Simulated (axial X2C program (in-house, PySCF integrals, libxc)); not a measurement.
# All-electron X2C curves of AtSe⁺, part 2 of 2

Computed with an in-house X2C program for linear molecules on PySCF integrals; all-electron X2C, At dyall-cv3z, Se dyall-cv3z. The steps go on from the part before.

### Step 9. PBE0, 2c

State followed: Ω = 0 (closed shell). The scan is laid around 2.459 Å, a first estimate of the minimum, and this SCF restarts from the orbitals of the search.

The SCF at the reference distance of 2.459 Å:

```text
two-component X2C + atomic mean field  PBE0
basis functions 250  fitting functions 1408  grid points 5803
iter        total energy     max residual
   1     -25312.706103876     6.25e+00
   2     -25313.266530499     8.60e-02
   3     -25313.269146338     6.55e-02
   4     -25313.270058047     3.09e-02
   5     -25313.270162370     1.65e-02
   6     -25313.270273793     8.18e-04
   7     -25313.270274376     4.87e-04
   8     -25313.270274740     6.12e-05
   9     -25313.270274748     4.83e-05
  10     -25313.270274752     3.24e-06
converged
one-electron -35795.47267986  Coulomb 10393.34152134  exact exchange -125.33122755  xc functional -383.87037770  nuclear repulsion 621.92848294  atomic mean-field constant -23.86599392
```

Along the bond, energies from the lowest point:

| R (Å) | E (eV) | μ (D) | HOMO (eV) | LUMO (eV) | iterations |
| --- | --- | --- | --- | --- | --- |
| 2.139 | 1.2855 | -0.59 | -12.82 | -10.06 | 36 |
| 2.238 | 0.5173 | -0.51 | -12.94 | -10.21 | 16 |
| 2.312 | 0.1978 | -0.43 | -13.02 | -10.31 | 14 |
| 2.385 | 0.0391 | -0.33 | -13.09 | -10.41 | 13 |
| 2.459 | 0.0000 | -0.23 | -13.15 | -10.50 | 10 |
| 2.545 | 0.0642 | -0.10 | -13.21 | -10.59 | 14 |
| 2.631 | 0.2103 | 0.03 | -13.26 | -10.68 | 12 |
| 2.742 | 0.4743 | 0.22 | -13.31 | -10.78 | 13 |
| 2.877 | 0.8565 | 0.45 | -13.33 | -10.87 | 13 |

Dipoles are positive if Se is the positive end and refer to the centre of mass.

Outer spinors at the reference distance:

```
  ω  occupied  ε (eV)              atomic character     λ mixture
1/2       yes  -29.08   75% At s, 15% Se s, 6% Se p        100% σ
1/2       yes  -24.94  70% Se s, 16% At s, 10% At p        100% σ
1/2       yes  -17.51   73% At p, 20% Se p, 4% Se s  54% σ, 46% π
1/2       yes  -15.39            49% At p, 45% Se p  55% π, 45% σ
3/2       yes  -14.19            57% At p, 39% Se p        100% π
1/2       yes  -13.15   78% Se p, 18% At p, 3% At d   95% π, 5% σ
3/2        no  -10.50   56% Se p, 40% At p, 3% At d        100% π
1/2        no   -8.11  38% At p, 36% Se p, 12% At d   96% σ, 4% π
1/2        no   -3.02  58% At s, 17% Se s, 13% At d        100% σ
1/2        no   -1.97    84% At p, 6% Se d, 4% At s  68% σ, 32% π
```

PBE0 fields in the half plane through the axis: z from -2.4 to 4.8 Å across, distance from the axis 0.15 to 2.25 Å upwards; At lies at z = 0 and Se at z = 2.459 Å; the ELF is damped to zero where the density is low.

log10 density (e/bohr³). Ten even steps from '0' (-4.84 ) to '9' (1.99 ):
```
0011222222222222222211000
0112233333333333333221100
0122333444433333433332110
1123344444444444444433211
1233445555544455555443221
1234455666555555555543321
1234556777655556766544321
2234557898755567986544321
```

ELF. Ten even steps from ' ' (0.00 ) to '@' (0.83 ):
```
          ..::::::::..        ........            
        ::--++++++==--..    ..--====--::..        
      ..==**##%%####++--::::--++####**++--..      
    ..--++##%%%%%%##**==--==**%%@@@@@@##++::      
    ::==##%%####******++++**##%%@@@@@@@@##==..    
    ::++####++========++**####++==++%%@@%%++::    
    ::++##++==######====**##==::++----%%%%**::    
  ..--++**++**--**--**--**##..%%--@@::**%%**--    
```

Re = 2.451 Å, ωe = 279.8 cm⁻¹, ωexe = 0.563 cm⁻¹, Be = 0.04848 cm⁻¹, De = 2.62 eV, μ = -0.24 D.

### Step 10. HF, 2c

Output at 2.459 Å:

```text
two-component X2C + atomic mean field  HF
basis functions 250  fitting functions 1408  grid points 5803
iter        total energy     max residual
   1     -25305.393579690     1.16e+00
   2     -25305.438023445     1.09e-02
   3     -25305.439161722     2.68e-02
   4     -25305.439497993     7.98e-03
   5     -25305.439655592     4.52e-03
   6     -25305.439762616     7.83e-03
   7     -25305.439782437     1.53e-03
   8     -25305.439787201     6.14e-04
   9     -25305.439787767     3.23e-04
  10     -25305.439787918     4.78e-05
  11     -25305.439787947     5.34e-05
  12     -25305.439787951     1.82e-05
  13     -25305.439787952     2.71e-06
converged
one-electron -35795.01750031  Coulomb 10393.00422450  exact exchange -501.48900116  xc functional 0.00000000  nuclear repulsion 621.92848294  atomic mean-field constant -23.86599392
```

Re = 2.433 Å, ωe = 288.8 cm⁻¹, ωexe = 1.33 cm⁻¹, Be = 0.04921 cm⁻¹, De = -0.125 eV, μ = 0.27 D.

### Step 11. LDA, 2c

The SCF at the reference distance of 2.459 Å:

```text
two-component X2C + atomic mean field  LDA
basis functions 250  fitting functions 1408  grid points 5803
iter        total energy     max residual
   1     -25296.886443397     3.00e+00
   2     -25296.908756978     3.09e-02
   3     -25296.909311762     8.90e-02
   4     -25296.909465437     7.13e-02
   5     -25296.909486214     8.31e-03
   6     -25296.909489394     4.41e-03
   7     -25296.909489594     1.29e-03
   8     -25296.909489632     4.42e-04
   9     -25296.909489637     2.37e-04
  10     -25296.909489638     3.94e-05
  11     -25296.909489638     5.71e-05
  12     -25296.909489638     4.73e-06
converged
one-electron -35793.68930924  Coulomb 10391.36741005  exact exchange 0.00000000  xc functional -492.65007947  nuclear repulsion 621.92848294  atomic mean-field constant -23.86599392
```

Re = 2.457 Å, ωe = 271.1 cm⁻¹, ωexe = 0.574 cm⁻¹, Be = 0.04825 cm⁻¹, De = 3.85 eV, μ = -0.26 D.

### Step 12. MP2 and beyond, 2c

Correlated methods: 12 electrons correlated (frozen shells, counted by type: At 5 s, 4 p, 3 d, 1 f; Se 3 s, 2 p, 1 d), 248 virtual spinors in MP2, 90 natural virtuals in coupled cluster.

Output of the correlated part at 2.459 Å:

```text
correlated 12  virtual 248  natural virtual 90  E(MP2) -0.265892384  MP2 remainder -0.009779452
iter   CCSD correlation   residual
   1     -0.266591765   1.60e-01
   2     -0.275976114   7.70e-02
   3     -0.279972522   4.09e-02
   4     -0.280122218   1.68e-02
   5     -0.280249809   8.12e-03
   6     -0.280271613   3.09e-03
   7     -0.280272710   1.11e-03
   8     -0.280280654   4.64e-04
   9     -0.280274124   2.06e-04
  10     -0.280275338   1.02e-04
  11     -0.280273925   4.73e-05
  12     -0.280274683   2.38e-05
  13     -0.280274647   9.68e-06
  14     -0.280274655   4.42e-06
(T) -0.016293706  T1 0.0388  D1 0.0875  max T2 0.154
```

MP2: No constants are quoted: fits of two degrees disagree.

CCSD: Re = 2.472 Å, ωe = 275.0 cm⁻¹, ωexe = 0.506 cm⁻¹, Be = 0.04764 cm⁻¹, De = 1.97 eV. T1 at Re = 0.029 (Lee–Taylor, the printed value over √2).

CCSD(T): Re = 2.494 Å, ωe = 259.3 cm⁻¹, Be = 0.04682 cm⁻¹, De = 2.27 eV. T1 at Re = 0.031 (Lee–Taylor, the printed value over √2).

### Step 13. A higher determinant, 2c

State: Ω = 1 (excess of +ω over −ω: ω = -1/2, ω = 3/2).

Output at the reference distance:

```text
two-component X2C + atomic mean field  PBE0
basis functions 250  fitting functions 1408  grid points 5803
iter        total energy     max residual
   1     -25312.699712498     6.26e+00
   2     -25313.263237785     9.02e-02
   3     -25313.263945687     3.64e-02
   4     -25313.266093010     2.91e-02
   5     -25313.266277677     8.74e-03
   6     -25313.266725563     7.43e-03
   7     -25313.266741753     2.38e-03
   8     -25313.266744825     3.77e-04
   9     -25313.266744957     3.44e-04
  10     -25313.266745026     2.35e-05
  11     -25313.266745028     2.58e-05
  12     -25313.266745028     2.39e-06
converged
one-electron -35795.91623866  Coulomb 10393.82001143  exact exchange -125.34492364  xc functional -383.88808318  nuclear repulsion 621.92848294  atomic mean-field constant -23.86599392
```

| R (Å) | E above the lowest PBE0 point (eV) |
| --- | --- |
| 2.139 | 1.562 |
| 2.238 | 0.751 |
| 2.312 | 0.391 |
| 2.385 | 0.187 |
| 2.459 | 0.096 |
| 2.545 | 0.095 |
| 2.631 | 0.172 |
| 2.742 | 0.342 |
| 2.877 | 0.605 |

Re = 2.502 Å, ωe = 244.1 cm⁻¹, ωexe = 0.627 cm⁻¹, Be = 0.04653 cm⁻¹, μ = 0.89 D. Te = 0.08 eV.

### Step 14. The 2c curves together

Energy (eV) of the followed determinant, 2c, from each level's lowest point:

| R (Å) | PBE0 | HF | MP2 | CCSD | CCSD(T) | LDA |
| --- | --- | --- | --- | --- | --- | --- |
| 2.139 | 1.286 | 1.205 | 1.407 | n/a | n/a | 1.270 |
| 2.238 | 0.517 | 0.452 | 0.579 | 0.616 | 0.678 | 0.519 |
| 2.312 | 0.198 | 0.152 | 0.225 | 0.259 | 0.302 | 0.204 |
| 2.385 | 0.039 | 0.016 | 0.043 | 0.067 | 0.090 | 0.044 |
| 2.459 | 0.000 | 0.000 | 0.000 | 0.000 | 0.000 | 0.000 |
| 2.545 | 0.064 | 0.085 | 0.102 | 0.037 | 0.008 | 0.054 |
| 2.631 | 0.210 | 0.235 | 0.365 | 0.163 | 0.104 | 0.186 |
| 2.742 | 0.474 | 0.453 | 0.881 | 0.408 | 0.318 | 0.430 |
| 2.877 | 0.856 | 0.686 | 1.481 | n/a | n/a | 0.785 |

The whole job took 4.8 min on 1 thread of Arm Neoverse V1, shared host; peak memory 0.88 GiB.

### Step 15. Constants

This closing draws on all 2 parts.

Lowest determinant that the search found at its distance, spin-free: M_S = 1, Λ = 0 (beyond closed shells: π+α, π-α).

Lowest determinant that the search found at its distance, 2c: Ω = 0 (closed shell).

```json
{"Hamiltonian": "spin-free", "level": "PBE0", "Re (Å)": "2.439", "ωe (cm⁻¹)": "286.3", "De (eV)": "3.40", "μ (D)": "1.31"}
{"Hamiltonian": "spin-free", "level": "HF", "Re (Å)": "2.482", "ωe (cm⁻¹)": "236.6", "De (eV)": "1.15", "μ (D)": "2.78"}
{"Hamiltonian": "spin-free", "level": "MP2", "Re (Å)": "2.414", "ωe (cm⁻¹)": "317", "De (eV)": "2.67", "μ (D)": "n/a"}
{"Hamiltonian": "spin-free", "level": "CCSD", "Re (Å)": "2.457", "ωe (cm⁻¹)": "279.2", "De (eV)": "2.65", "μ (D)": "n/a"}
{"Hamiltonian": "spin-free", "level": "CCSD(T)", "Re (Å)": "2.462", "ωe (cm⁻¹)": "280.4", "De (eV)": "2.85", "μ (D)": "n/a"}
{"Hamiltonian": "spin-free", "level": "LDA", "Re (Å)": "2.438", "ωe (cm⁻¹)": "282.8", "De (eV)": "4.55", "μ (D)": "1.05"}
{"Hamiltonian": "2c", "level": "PBE0", "Re (Å)": "2.451", "ωe (cm⁻¹)": "279.8", "De (eV)": "2.62", "μ (D)": "-0.24"}
{"Hamiltonian": "2c", "level": "HF", "Re (Å)": "2.433", "ωe (cm⁻¹)": "288.8", "De (eV)": "-0.125", "μ (D)": "0.27"}
{"Hamiltonian": "2c", "level": "CCSD", "Re (Å)": "2.472", "ωe (cm⁻¹)": "275.0", "De (eV)": "1.97", "μ (D)": "n/a"}
{"Hamiltonian": "2c", "level": "CCSD(T)", "Re (Å)": "2.494", "ωe (cm⁻¹)": "259.3", "De (eV)": "2.27", "μ (D)": "n/a"}
{"Hamiltonian": "2c", "level": "LDA", "Re (Å)": "2.457", "ωe (cm⁻¹)": "271.1", "De (eV)": "3.85", "μ (D)": "-0.26"}
```

Dipoles are positive if Se is the positive end and refer to the centre of mass. No constants: 2c MP2 (fits of two degrees disagree).

Time per point (s) on 1 thread of Arm Neoverse V1, shared host (2c runs; CCSD comes with the CCSD(T) run); the times are rough: PBE0 1.5, HF 1.1, CCSD(T) 5.7, LDA 0.47.

**Reading.** At CCSD(T), going from spin-free to two-component changes Re by +32 mÅ, ωe by -7.5 %; at least one of these shifts is too large to ignore. De moves by -0.58 eV; both De rest on single-determinant atoms, which can miss part of an open shell's spin–orbit lowering. De is negative at HF: there the minimum lies above the ground-state fragments.

De refers to At + Se+; at PBE0, two-component, to At+ + Se; at HF, two-component, to At+ + Se; at CCSD, two-component, to At+ + Se; at CCSD(T), two-component, to At+ + Se; at LDA, two-component, to At+ + Se, each in the lowest determinant found, which need not be this curve's own limit. Each curve is one determinant whose occupation by symmetry is held fixed; it was picked as the lowest of a PBE0 search that is not exhaustive. Closed shells are restricted here (equal orbitals for both partners), which fails at long range if the bond breaks into open shells. De is counted from the lowest determinant-based energies of the atoms at the same level, without counterpoise correction. CCSD and (T) use frozen natural virtuals with an MP2 correction for the truncation. With several unpaired electrons one determinant need not be a pure state. The spin-free determinant is spin-contaminated at some levels, which hurts MP2 most. With the outer-core shells frozen, correlated bond lengths of heavy atoms tend to come out a few hundredths of an ångström too long. 
